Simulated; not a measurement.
# Si3Te: a trial structure relaxed, part 2 of 4

Where does Si3Te go from the start given, TiAl3 (D0_22) type (I4/mmm, No. 139)?

DFT PBE, scalar-relativistic, plane waves, PAW.

### 3 The relaxation

Contents of input.yaml:

```yaml
crystal:
  lattice:
    - [-2.0581198423, 2.0581198423, 4.5973586087]
    - [2.0581198423, -2.0581198423, 4.5973586087]
    - [2.0581198423, 2.0581198423, -4.5973586087]
  atoms:
    - { symbol: Si, position: [0.5, 0.5, 0.0] }
    - { symbol: Si, position: [0.25, 0.75, 0.5] }
    - { symbol: Si, position: [0.75, 0.25, 0.5] }
    - { symbol: Te, position: [0.0, 0.0, 0.0] }
basis:
  ecutwfc: 420
kpoints:
  mp_grid: { grid: [16, 16, 16] }
hamiltonian:
  xc: pbe
scf:
  occupations: { method: gaussian, width: 0.1 }
output:
  forces: true
  stress: true
  eigenvalues: true
relax:
  adjacent_minimum: "off"
  f_tol: 0.01
  max_steps: 80
  cell: { stress_tol: 0.05 }
```

Launch:

```sh
> dft run input.yaml --threads 1 --pin off --max-ram 2560MiB --backend cpu --events-out ev --progress --plain --runs-dir out
```

The program printed:

```text
Warning: RAYON_NUM_THREADS=1 ignored (pool sized by the plan → 1); use --threads N
Engine: dft, aarch64-unknown-linux-gnu
Pseudopotentials: kind: paw
Pseudopotential: Si, paw, valence charge 4, recommended cutoff 420 eV (normal), Si.paw
Pseudopotential: Te, paw, valence charge 16, recommended cutoff 420 eV (normal), Te.paw
Functional definition: PBE
  parameter kappa = 0.804
  parameter beta = 0.06672455060314922
  exchange = pbe_x(kappa = kappa, mu = beta*pi^2/3)
  correlation = pbe_c(beta = beta)
Crystal: 4 atoms, lattice volume = 77.895 Å³
Basis set: ecut = 420 eV, 1555 PW (Γ), exchange–correlation on 80×80×80 points (8 copies of the dense FFT grid, shifted against one another)
Bands: 18, of which v1, the nominal top of the filled ones, is band 14 counted from 1 (13 counted from 0)
Symmetry: 16 space group operations
Space group: I4/mmm (ITA 139), of the structure as read, at distance tolerance 4.3e-5 Å
k-points: 349 of 4096
Non-local potential: Si, projectors of the file, l = 0: 2, l = 1: 2, l = 2: 2
Non-local potential: Te, projectors of the file, l = 0: 2, l = 1: 2, l = 2: 2, l = 3: 2
PAW form: soft (Blöchl's): semilocal exchange-correlation on the pseudo side does not see the compensation charge
PAW one-centre angular grid: Si, 110 points (default); XC on 64 Gauss nodes
PAW one-centre angular grid: Te, 590 points (default); XC on 64 Gauss nodes
Initial density: superposition of atomic densities (neutral atoms: chi_scale 0, normalization atom), corrected by the library's trained network
Initial wavefunctions: pseudopotential atomic-orbital guess
Functional: x = pbe(κ = 0.804, μ = 0.2195149727645171), c = pbe(β = 0.06672455060314922)
SCF iter   1: F=—  HF=-8884.389853 eV  |F-HF|=—  |Δ(HF+E_count)|=         —  Δρ=1.38e-3  dr2=1.28e-3  ethr=1.77e-3  ⟨swp⟩=6.6  Hψ=35334  notcnv=0
preconditioner: auto → Kerker (q_TF=auto, 2.301 Å⁻¹)  [metal: Δε(μ)=0.002 eV  Ē_g=7.319 eV  σ=0.100 eV  W_gap=0.01  n_scr=14 (ndim 8)  ℏωp=17.9 eV  f_vac=0.000  D(μ)=2.18/eV (n_scr^D=14)]
SCF iter   2: F=—  HF=-8884.389508 eV  |F-HF|=—  |Δ(HF+E_count)|=   3.45e-4  Δρ=7.39e-4  dr2=2.56e-4  ethr=4.56e-6  ⟨swp⟩=2.0  Hψ=14029  notcnv=0
SCF iter   3: F=—  HF=-8884.389702 eV  |F-HF|=—  |Δ(HF+E_count)|=   1.93e-4  Δρ=2.72e-4  dr2=4.07e-5  ethr=9.15e-7  ⟨swp⟩=2.1  Hψ=9445  notcnv=0
SCF iter   4: F=—  HF=-8884.389724 eV  |F-HF|=—  |Δ(HF+E_count)|=   2.27e-5  Δρ=5.48e-5  dr2=1.69e-6  ethr=1.45e-7  ⟨swp⟩=2.4  Hψ=9044  notcnv=0
SCF iter   5: F=—  HF=-8884.389724 eV  |F-HF|=—  |Δ(HF+E_count)|=   1.04e-7  Δρ=1.51e-5  dr2=1.56e-7  ethr=6.04e-9  ⟨swp⟩=2.0  Hψ=11107  notcnv=0
SCF iter   6: F=-8884.389724 eV  HF=-8884.389724 eV  |F-HF|=2.37e-8  |Δ(HF+E_count)|=   1.16e-7  Δρ=5.14e-6  dr2=1.64e-8  ethr=3.57e-10  ⟨swp⟩=6.1  Hψ=28123  notcnv=0
SCF 1 converged in 6 iterations: F = -8884.389724 eV  dr2 = 1.64e-8
relax step   1: F+E_penalty+E_count = -8884.38972435 eV  Δ(F+E_penalty+E_count) = +0.000e0 eV  max|allowed force component| = 6.072e-18 eV/Å  Δτ_max = 0.0000 Å  P = -0.980 GPa  Ω = 77.895 Å³  (6 SCF iters, dr2 threshold 1.00e-7 eV, accepted)
Crystal: 4 atoms, lattice volume = 76.409 Å³
Basis set: ecut = 420 eV, 1475 PW (Γ), exchange–correlation on 80×80×80 points (8 copies of the dense FFT grid, shifted against one another)
Initial density: handed on by an earlier stage of this run
Initial wavefunctions: those handed on with the density
iter 1 solved again at ethr=2.07e-5 eV; its pass at ethr=3.10e-3 eV (dr2=5.79e-3 eV) is discarded
SCF iter   1: F=—  HF=-8884.434547 eV  |F-HF|=—  |Δ(HF+E_count)|=         —  Δρ=2.25e-3  dr2=5.99e-3  ethr=2.07e-5  ⟨swp⟩=2.0  Hψ=44061  notcnv=0
preconditioner: auto → Kerker (q_TF=auto, 2.308 Å⁻¹)  [metal: Δε(μ)=0.003 eV  Ē_g=7.417 eV  σ=0.100 eV  W_gap=0.02  n_scr=14 (ndim 8)  ℏωp=18.0 eV  f_vac=0.000  D(μ)=2.02/eV (n_scr^D=10)]
SCF iter   2: F=—  HF=-8884.433560 eV  |F-HF|=—  |Δ(HF+E_count)|=   9.87e-4  Δρ=1.40e-3  dr2=2.29e-3  ethr=2.07e-5  ⟨swp⟩=1.0  Hψ=6282  notcnv=0
SCF iter   3: F=—  HF=-8884.433035 eV  |F-HF|=—  |Δ(HF+E_count)|=   5.25e-4  Δρ=1.60e-4  dr2=2.07e-5  ethr=8.16e-6  ⟨swp⟩=2.1  Hψ=8637  notcnv=0
SCF iter   4: F=—  HF=-8884.433036 eV  |F-HF|=—  |Δ(HF+E_count)|=   8.45e-7  Δρ=4.11e-5  dr2=1.91e-6  ethr=7.40e-8  ⟨swp⟩=2.0  Hψ=9397  notcnv=0
SCF iter   5: F=-8884.433036 eV  HF=-8884.433036 eV  |F-HF|=5.99e-8  |Δ(HF+E_count)|=   8.12e-8  Δρ=1.06e-5  dr2=1.51e-7  ethr=1.43e-9  ⟨swp⟩=7.0  Hψ=31866  notcnv=0
SCF 2 converged in 5 iterations: F = -8884.433036 eV  dr2 = 1.51e-7
relax step   2: F+E_penalty+E_count = -8884.43303600 eV  Δ(F+E_penalty+E_count) = -4.331e-2 eV  max|allowed force component| = 2.943e-31 eV/Å  Δτ_max = 0.0000 Å  P = +0.397 GPa  Ω = 76.409 Å³  energy of the carried Pulay correction = +2.324e-4 eV  (5 SCF iters, dr2 threshold 4.00e-7 eV, accepted)
Crystal: 4 atoms, lattice volume = 77.675 Å³
Basis set: ecut = 420 eV, 1517 PW (Γ), exchange–correlation on 80×80×80 points (8 copies of the dense FFT grid, shifted against one another)
iter 1 solved again at ethr=2.50e-5 eV; its pass at ethr=3.10e-3 eV (dr2=6.99e-3 eV) is discarded
SCF iter   1: F=—  HF=-8884.477673 eV  |F-HF|=—  |Δ(HF+E_count)|=         —  Δρ=2.86e-3  dr2=7.46e-3  ethr=2.50e-5  ⟨swp⟩=2.1  Hψ=45536  notcnv=0
preconditioner: auto → Kerker (q_TF=auto, 2.302 Å⁻¹)  [metal: Δε(μ)=0.007 eV  Ē_g=7.384 eV  σ=0.100 eV  W_gap=0.04  n_scr=14 (ndim 8)  ℏωp=17.9 eV  f_vac=0.000  D(μ)=2.29/eV (n_scr^D=14)]
SCF iter   2: F=—  HF=-8884.476438 eV  |F-HF|=—  |Δ(HF+E_count)|=   1.23e-3  Δρ=1.81e-3  dr2=3.07e-3  ethr=2.50e-5  ⟨swp⟩=1.0  Hψ=6282  notcnv=0
SCF iter   3: F=—  HF=-8884.475632 eV  |F-HF|=—  |Δ(HF+E_count)|=   8.06e-4  Δρ=1.82e-4  dr2=2.01e-5  ethr=1.10e-5  ⟨swp⟩=2.3  Hψ=8986  notcnv=0
SCF iter   4: F=—  HF=-8884.475632 eV  |F-HF|=—  |Δ(HF+E_count)|=   3.77e-7  Δρ=4.26e-5  dr2=2.16e-6  ethr=7.20e-8  ⟨swp⟩=2.0  Hψ=9409  notcnv=0
SCF iter   5: F=-8884.475632 eV  HF=-8884.475632 eV  |F-HF|=1.61e-8  |Δ(HF+E_count)|=   2.18e-7  Δρ=7.87e-6  dr2=6.17e-8  ethr=1.43e-9  ⟨swp⟩=7.1  Hψ=32654  notcnv=0
SCF 3 converged in 5 iterations: F = -8884.475632 eV  dr2 = 6.17e-8
relax step   3: F+E_penalty+E_count = -8884.47563167 eV  Δ(F+E_penalty+E_count) = -4.260e-2 eV  max|allowed force component| = 1.648e-17 eV/Å  Δτ_max = 0.0000 Å  P = -0.178 GPa  Ω = 77.675 Å³  energy of the carried Pulay correction = +8.041e-5 eV  (5 SCF iters, dr2 threshold 4.00e-7 eV, accepted)
Crystal: 4 atoms, lattice volume = 77.475 Å³
iter 1 solved again at ethr=2.48e-5 eV; its pass at ethr=3.10e-3 eV (dr2=6.95e-3 eV) is discarded
SCF iter   1: F=—  HF=-8884.502537 eV  |F-HF|=—  |Δ(HF+E_count)|=         —  Δρ=2.96e-3  dr2=7.58e-3  ethr=2.48e-5  ⟨swp⟩=2.0  Hψ=46051  notcnv=0
preconditioner: auto → Kerker (q_TF=auto, 2.303 Å⁻¹)  [metal: Δε(μ)=0.001 eV  Ē_g=7.444 eV  σ=0.100 eV  W_gap=0.01  n_scr=14 (ndim 8)  ℏωp=17.9 eV  f_vac=0.000  D(μ)=2.10/eV (n_scr^D=10)]
SCF iter   2: F=—  HF=-8884.501338 eV  |F-HF|=—  |Δ(HF+E_count)|=   1.20e-3  Δρ=1.86e-3  dr2=3.08e-3  ethr=2.48e-5  ⟨swp⟩=1.0  Hψ=6282  notcnv=0
SCF iter   3: F=—  HF=-8884.500598 eV  |F-HF|=—  |Δ(HF+E_count)|=   7.40e-4  Δρ=1.73e-4  dr2=2.29e-5  ethr=1.10e-5  ⟨swp⟩=2.2  Hψ=8794  notcnv=0
SCF iter   4: F=—  HF=-8884.500598 eV  |F-HF|=—  |Δ(HF+E_count)|=   1.98e-7  Δρ=4.94e-5  dr2=2.22e-6  ethr=8.17e-8  ⟨swp⟩=2.1  Hψ=9333  notcnv=0
SCF iter   5: F=-8884.500598 eV  HF=-8884.500598 eV  |F-HF|=1.03e-7  |Δ(HF+E_count)|=   5.14e-8  Δρ=1.05e-5  dr2=1.66e-7  ethr=1.43e-9  ⟨swp⟩=7.1  Hψ=33794  notcnv=0
SCF 4 converged in 5 iterations: F = -8884.500598 eV  dr2 = 1.66e-7
relax step   4: F+E_penalty+E_count = -8884.50059832 eV  Δ(F+E_penalty+E_count) = -2.497e-2 eV  max|allowed force component| = 5.204e-18 eV/Å  Δτ_max = 0.0000 Å  P = +0.632 GPa  Ω = 77.475 Å³  energy of the carried Pulay correction = +1.436e-4 eV  (5 SCF iters, dr2 threshold 4.00e-7 eV, accepted)
Crystal: 4 atoms, lattice volume = 78.255 Å³
Basis set: ecut = 420 eV, 1573 PW (Γ), exchange–correlation on 80×80×80 points (8 copies of the dense FFT grid, shifted against one another)
iter 1 solved again at ethr=2.34e-6 eV; its pass at ethr=3.10e-3 eV (dr2=6.55e-4 eV) is discarded
SCF iter   1: F=—  HF=-8884.502213 eV  |F-HF|=—  |Δ(HF+E_count)|=         —  Δρ=6.64e-4  dr2=7.54e-4  ethr=2.34e-6  ⟨swp⟩=2.0  Hψ=40624  notcnv=0
preconditioner: auto → Kerker (q_TF=auto, 2.299 Å⁻¹)  [metal: Δε(μ)=0.005 eV  Ē_g=7.390 eV  σ=0.100 eV  W_gap=0.03  n_scr=14 (ndim 8)  ℏωp=17.8 eV  f_vac=0.000  D(μ)=2.01/eV (n_scr^D=10)]
SCF iter   2: F=—  HF=-8884.502076 eV  |F-HF|=—  |Δ(HF+E_count)|=   1.37e-4  Δρ=3.84e-4  dr2=2.37e-4  ethr=2.34e-6  ⟨swp⟩=1.1  Hψ=6304  notcnv=0
SCF iter   3: F=—  HF=-8884.502008 eV  |F-HF|=—  |Δ(HF+E_count)|=   6.75e-5  Δρ=6.17e-5  dr2=3.68e-6  ethr=8.48e-7  ⟨swp⟩=2.2  Hψ=8336  notcnv=0
SCF iter   4: F=-8884.502008 eV  HF=-8884.502008 eV  |F-HF|=1.28e-7  |Δ(HF+E_count)|=   3.68e-7  Δρ=1.95e-5  dr2=3.93e-7  ethr=1.43e-9  ⟨swp⟩=7.4  Hψ=34891  notcnv=0
SCF 5 converged in 4 iterations: F = -8884.502008 eV  dr2 = 3.93e-7
relax step   5: F+E_penalty+E_count = -8884.50200770 eV  Δ(F+E_penalty+E_count) = -1.409e-3 eV  max|allowed force component| = 1.561e-17 eV/Å  Δτ_max = 0.0000 Å  P = -0.103 GPa  Ω = 78.255 Å³  energy of the carried Pulay correction = +2.979e-5 eV  (4 SCF iters, dr2 threshold 4.00e-7 eV, accepted)
Crystal: 4 atoms, lattice volume = 78.153 Å³
iter 1 solved again at ethr=6.05e-8 eV; its pass at ethr=3.10e-3 eV (dr2=1.69e-5 eV) is discarded
SCF iter   1: F=—  HF=-8884.502099 eV  |F-HF|=—  |Δ(HF+E_count)|=         —  Δρ=1.30e-4  dr2=2.09e-5  ethr=6.05e-8  ⟨swp⟩=2.9  Hψ=41733  notcnv=0
preconditioner: auto → Kerker (q_TF=auto, 2.299 Å⁻¹)  [metal: Δε(μ)=0.004 eV  Ē_g=7.397 eV  σ=0.100 eV  W_gap=0.02  n_scr=14 (ndim 8)  ℏωp=17.8 eV  f_vac=0.000  D(μ)=2.05/eV (n_scr^D=10)]
SCF iter   2: F=—  HF=-8884.502088 eV  |F-HF|=—  |Δ(HF+E_count)|=   1.17e-5  Δρ=7.59e-5  dr2=6.63e-6  ethr=6.05e-8  ⟨swp⟩=1.0  Hψ=6296  notcnv=0
SCF iter   3: F=—  HF=-8884.502086 eV  |F-HF|=—  |Δ(HF+E_count)|=   1.62e-6  Δρ=1.09e-5  dr2=1.01e-7  ethr=2.37e-8  ⟨swp⟩=2.4  Hψ=8783  notcnv=0
SCF iter   4: F=-8884.502086 eV  HF=-8884.502086 eV  |F-HF|=3.06e-9  |Δ(HF+E_count)|=   1.93e-8  Δρ=3.26e-6  dr2=1.00e-8  ethr=1.72e-10  ⟨swp⟩=6.0  Hψ=29608  notcnv=0
SCF 6 converged in 4 iterations: F = -8884.502086 eV  dr2 = 1.00e-8
relax step   6: F+E_penalty+E_count = -8884.50208598 eV  Δ(F+E_penalty+E_count) = -7.828e-5 eV  max|allowed force component| = 2.776e-17 eV/Å  Δτ_max = 0.0000 Å  P = +0.004 GPa  Ω = 78.153 Å³  energy of the carried Pulay correction = +4.521e-5 eV  (4 SCF iters, dr2 threshold 4.82e-8 eV, accepted)
Initial wavefunctions: pseudopotential atomic-orbital guess (no wavefunctions were taken with the density)
iter 1 solved again at ethr=1.16e-7 eV; its pass at ethr=3.10e-3 eV (dr2=3.23e-5 eV) is discarded
SCF iter   1: F=—  HF=-8884.503446 eV  |F-HF|=—  |Δ(HF+E_count)|=         —  Δρ=2.25e-4  dr2=1.35e-6  ethr=1.16e-7  ⟨swp⟩=3.5  Hψ=53764  notcnv=0
SCF iter   2: F=—  HF=-8884.503548 eV  |F-HF|=—  |Δ(HF+E_count)|=   1.02e-4  Δρ=1.15e-4  dr2=3.75e-7  ethr=4.83e-9  ⟨swp⟩=2.7  Hψ=10131  notcnv=0
SCF iter   3: F=—  HF=-8884.503587 eV  |F-HF|=—  |Δ(HF+E_count)|=   3.85e-5  Δρ=2.68e-6  dr2=1.54e-9  ethr=1.34e-9  ⟨swp⟩=2.0  Hψ=9450  notcnv=0
SCF iter   4: F=—  HF=-8884.503587 eV  |F-HF|=—  |Δ(HF+E_count)|=   4.96e-9  Δρ=8.68e-7  dr2=2.37e-10  ethr=5.51e-12  ⟨swp⟩=2.0  Hψ=11241  notcnv=0
SCF iter   5: F=-8884.503587 eV  HF=-8884.503587 eV  |F-HF|=7.28e-12  |Δ(HF+E_count)|=   1.00e-9  Δρ=1.11e-7  dr2=1.11e-11  ethr=1.00e-12  ⟨swp⟩=6.0  Hψ=29824  notcnv=0
SCF 7 converged in 5 iterations: F = -8884.503587 eV  dr2 = 1.11e-11
relax step   7: F+E_penalty+E_count = -8884.50358675 eV  Δ(F+E_penalty+E_count) = -1.501e-3 eV  max|allowed force component| = 2.776e-17 eV/Å  Δτ_max = 0.0000 Å  P = +0.034 GPa  Ω = 78.153 Å³  stress off target by 9.21e-2 GPa  SCF on the basis re-selected at this cell (its energy is not comparable with the rows above)  (5 SCF iters)
basis re-selected at this cell: Δ(F+E_penalty+E_count) = -1.501e-3 eV, ΔP = +0.030 GPa vs the last step (what re-selecting the basis moved, of the pressure what is left beyond the Pulay correction that the steps carried, after the strain that the cell walked since its last selection, with what the two solves' SCF thresholds leave and, on support functions, any second-order correction that the steps lacked; it is no measure of the basis error at this ecutwfc). This SCF's stress stands 9.21e-2 GPa from its target on what of the cell is left free (relax.cell.stress_tol is 5.00e-2 GPa) and its largest allowed force component is 2.78e-17 eV/Å (relax.f_tol is 1.00e-2 eV/Å): not within both, so this SCF does not close the relaxation
Crystal: 4 atoms, lattice volume = 78.215 Å³
Basis set: ecut = 420 eV, 1581 PW (Γ), exchange–correlation on 80×80×80 points (8 copies of the dense FFT grid, shifted against one another)
iter 1 solved again at ethr=2.22e-8 eV; its pass at ethr=3.10e-3 eV (dr2=6.21e-6 eV) is discarded
SCF iter   1: F=—  HF=-8884.503631 eV  |F-HF|=—  |Δ(HF+E_count)|=         —  Δρ=8.14e-5  dr2=7.84e-6  ethr=2.22e-8  ⟨swp⟩=3.1  Hψ=44018  notcnv=0
preconditioner: auto → Kerker (q_TF=auto, 2.299 Å⁻¹)  [metal: Δε(μ)=0.002 eV  Ē_g=7.396 eV  σ=0.100 eV  W_gap=0.01  n_scr=14 (ndim 8)  ℏωp=17.8 eV  f_vac=0.000  D(μ)=2.10/eV (n_scr^D=10)]
SCF iter   2: F=—  HF=-8884.503622 eV  |F-HF|=—  |Δ(HF+E_count)|=   9.13e-6  Δρ=5.04e-5  dr2=2.97e-6  ethr=2.22e-8  ⟨swp⟩=1.0  Hψ=6282  notcnv=0
SCF iter   3: F=—  HF=-8884.503621 eV  |F-HF|=—  |Δ(HF+E_count)|=   7.91e-7  Δρ=5.91e-6  dr2=2.96e-8  ethr=1.06e-8  ⟨swp⟩=2.1  Hψ=8698  notcnv=0
SCF iter   4: F=-8884.503621 eV  HF=-8884.503621 eV  |F-HF|=8.89e-10  |Δ(HF+E_count)|=   4.69e-9  Δρ=1.84e-6  dr2=3.37e-9  ethr=7.57e-11  ⟨swp⟩=5.3  Hψ=24374  notcnv=0
SCF 8 converged in 4 iterations: F = -8884.503621 eV  dr2 = 3.37e-9
relax step   8: F+E_penalty+E_count = -8884.50362074 eV  Δ(F+E_penalty+E_count) = -3.399e-5 eV  max|allowed force component| = 7.806e-18 eV/Å  Δτ_max = 0.0000 Å  P = +0.010 GPa  Ω = 78.215 Å³  energy of the carried Pulay correction = -1.070e-5 eV  (4 SCF iters, dr2 threshold 2.12e-8 eV, accepted)
iter 1 solved again at ethr=1.06e-7 eV; its pass at ethr=3.10e-3 eV (dr2=2.98e-5 eV) is discarded
SCF iter   1: F=—  HF=-8884.503635 eV  |F-HF|=—  |Δ(HF+E_count)|=         —  Δρ=3.58e-5  dr2=2.40e-8  ethr=1.06e-7  ⟨swp⟩=3.6  Hψ=53994  notcnv=0
preconditioner: auto → Kerker (q_TF=auto, 2.299 Å⁻¹)  [metal: Δε(μ)=0.002 eV  Ē_g=7.395 eV  σ=0.100 eV  W_gap=0.01  n_scr=14 (ndim 8)  ℏωp=17.8 eV  f_vac=0.000  D(μ)=2.10/eV (n_scr^D=10)]
SCF iter   2: F=—  HF=-8884.503630 eV  |F-HF|=—  |Δ(HF+E_count)|=   4.07e-6  Δρ=1.81e-5  dr2=6.71e-9  ethr=8.59e-11  ⟨swp⟩=2.7  Hψ=12248  notcnv=0
SCF iter   3: F=—  HF=-8884.503632 eV  |F-HF|=—  |Δ(HF+E_count)|=   1.18e-6  Δρ=7.64e-7  dr2=1.83e-10  ethr=2.39e-11  ⟨swp⟩=1.0  Hψ=6282  notcnv=0
SCF iter   4: F=—  HF=-8884.503632 eV  |F-HF|=—  |Δ(HF+E_count)|=   1.12e-9  Δρ=3.40e-7  dr2=5.13e-11  ethr=1.00e-12  ⟨swp⟩=6.5  Hψ=30673  notcnv=0
SCF iter   5: F=-8884.503632 eV  HF=-8884.503632 eV  |F-HF|=3.64e-12  |Δ(HF+E_count)|=  2.35e-10  Δρ=4.55e-8  dr2=1.99e-12  ethr=1.00e-12  ⟨swp⟩=4.0  Hψ=20717  notcnv=0
SCF 9 converged in 5 iterations: F = -8884.503632 eV  dr2 = 1.99e-12
relax step   9: F+E_penalty+E_count = -8884.50363167 eV  Δ(F+E_penalty+E_count) = -1.093e-5 eV  max|allowed force component| = 4.337e-18 eV/Å  Δτ_max = 0.0000 Å  P = +0.010 GPa  Ω = 78.215 Å³  stress off target by 2.94e-2 GPa  SCF on the basis re-selected at this cell (its energy is not comparable with the rows above)  (5 SCF iters)
basis re-selected at this cell: Δ(F+E_penalty+E_count) = -1.093e-5 eV, ΔP = +0.000 GPa vs the last step (what re-selecting the basis moved, of the pressure what is left beyond the Pulay correction that the steps carried, after the strain that the cell walked since its last selection, with what the two solves' SCF thresholds leave and, on support functions, any second-order correction that the steps lacked; it is no measure of the basis error at this ecutwfc). This SCF's stress stands 2.94e-2 GPa from its target on what of the cell is left free (relax.cell.stress_tol is 5.00e-2 GPa) and its largest allowed force component is 4.34e-18 eV/Å (relax.f_tol is 1.00e-2 eV/Å): within both
SCF converged after 5 iterations
Free energy (F): -8884.503632 eV
Harris-Foulkes:  -8884.503632 eV  (|F-HF|=3.64e-12)
Internal energy: -8884.493139 eV  (E = F + TS)
E sigma→0 (E₀):  -8884.498385 eV
Entropy (-TS):   -0.010493 eV (-2.623 meV/atom)
Fermi energy:    9.993594 eV
--- Per-component energies (eV) ---
  E_band       = -197.735902
  E_kinetic    = 295.762873
  E_local      = -1487.495112  (includes V_loc(G=0)·N_el)
  E_nonlocal   = -233.038894
  E_hartree    = 927.643296
  E_xc         = -289.510499
  E_vxc        = -243.720920  (∫ρ·V_xc dr)
  E_paw        = -6197.816733  (= ΣΔE_a)
  E_vpaw       = -384.530302  (= ΣTr[D̂ρ^β])
  E_aug_tail   = -0.000164  (compensation charges beyond the density's cutoff)
  E_ewald      = -1900.037905
  E_smearing   = -0.010493  (= −TS)
  E_closure    = 0.000000  (closes the sum)
  Σ components = -8884.503632   (vs F -8884.503632, Δ=0.00e0)
--- Forces (eV/Å), atoms counted from 1 ---
  atom   1  Si     0.00000000    -0.00000000    -0.00000000
  atom   2  Si    -0.00000000    -0.00000000     0.00000000
  atom   3  Si    -0.00000000    -0.00000000     0.00000000
  atom   4  Te    -0.00000000     0.00000000     0.00000000
  max |Σ_I F_I| component: 1.04e-17 eV/Å
--- Stress (GPa, compression-positive) ---
        0.000363       0.000000       0.000000
        0.000000       0.000363       0.000000
        0.000000       0.000000       0.029424
  P = ⅓ Tr σ = 0.0101 GPa (0.101 kbar)
--- Band table (eV; the first three rows and the last of 349) ---
  k-point 0: bands = ["-27.7885", "-27.7759", "-27.7759", "-27.7751", "-27.7747", "-4.2823", "0.9238", "3.5177", "5.4953", "6.1364", "6.1364", "7.3487", "8.0314", "8.0314", "9.9042", "10.1053", "14.4161", "14.4161"]
  k-point 1: bands = ["-27.7884", "-27.7759", "-27.7759", "-27.7752", "-27.7744", "-4.2151", "0.9758", "3.5884", "4.6818", "5.8878", "6.5793", "7.1168", "7.6147", "8.9286", "10.3919", "10.4455", "13.2165", "14.4854"]
  k-point 2: bands = ["-27.7879", "-27.7761", "-27.7761", "-27.7756", "-27.7734", "-4.0157", "1.1167", "3.7977", "3.8124", "5.3286", "5.6767", "6.8924", "8.4870", "10.2129", "11.2444", "11.2772", "11.3766", "14.6921"]
  k-point 348: bands = ["-27.7885", "-27.7758", "-27.7758", "-27.7750", "-27.7747", "-3.8546", "-1.0251", "5.1036", "5.5950", "5.5950", "6.9465", "8.4609", "9.4799", "9.5403", "9.5403", "11.8246", "12.3516", "13.4944"]
--- Relaxed structure (7 steps of the walk, 7 accepted, 2 SCFs on fresh bases) ---
  F+E_penalty+E_count = -8884.50363167 eV   max|allowed force component| = 4.337e-18 eV/Å   (the final SCF, on the basis selected at the relaxed cell)
  cell:  # Å, volume = 78.2148 Å³
    - [-1.9481104816947057, 1.9481104816947057, 5.152309911581666]
    - [1.9481104816947057, -1.9481104816947057, 5.152309911581666]
    - [1.9481104816947057, 1.9481104816947057, -5.152309911581666]
  atoms:
    - { symbol: Si, position: [0.49999999999999994, 0.49999999999999994, -1.6606250623582407e-35] }
    - { symbol: Si, position: [0.24999999999999997, 0.75, 0.5] }
    - { symbol: Si, position: [0.75, 0.24999999999999997, 0.5] }
    - { symbol: Te, position: [-4.6578014663887363e-35, -2.7101696647094857e-34, -1.275719774929387e-34] }
```

Wall time 3.6 min (1 thread of Arm Neoverse V2, shared host); peak memory 0.7 GiB.

The steps of the relaxation:

| step | energy from step 1 (eV/cell) | largest force component (eV/Å) | pressure (GPa) | volume (Å³) |
| --- | --- | --- | --- | --- |
| 1 | 0.0000 | 0.0000 | -0.98 | 77.90 |
| 2 | -0.0433 | 0.0000 | 0.40 | 76.41 |
| 3 | -0.0859 | 0.0000 | -0.18 | 77.68 |
| 4 | -0.1109 | 0.0000 | 0.63 | 77.47 |
| 5 | -0.1123 | 0.0000 | -0.10 | 78.25 |
| 6 | -0.1124 | 0.0000 | 0.00 | 78.15 |
| 7 | -0.1139 | 0.0000 | 0.03 | 78.15 |
| 8 | -0.1139 | 0.0000 | 0.01 | 78.21 |
| 9 | -0.1139 | 0.0000 | 0.01 | 78.21 |

Step 1 is the start. Steps 7, 9 each repeat the geometry before them on a plane-wave basis chosen anew, so the energy can jump there without any move.

Lengths and angles in the start's conventional setting:

|  | before | after | change |
| --- | --- | --- | --- |
| a (Å) | 4.116 | 3.896 | -5.3 % |
| b (Å) | 4.116 | 3.896 | -5.3 % |
| c (Å) | 9.195 | 10.305 | +12.1 % |
| volume (Å³/atom) | 19.47 | 19.55 | +0.4 % |
| shortest distance (Å) | 2.911 | 2.755 | -5.3 % |
| space group (0.01 Å) | I4/mmm | I4/mmm | same |

The run keeps the 16 symmetry operations of the start, so it could not have lowered the symmetry.

(Part 2 of 4 ends here.)
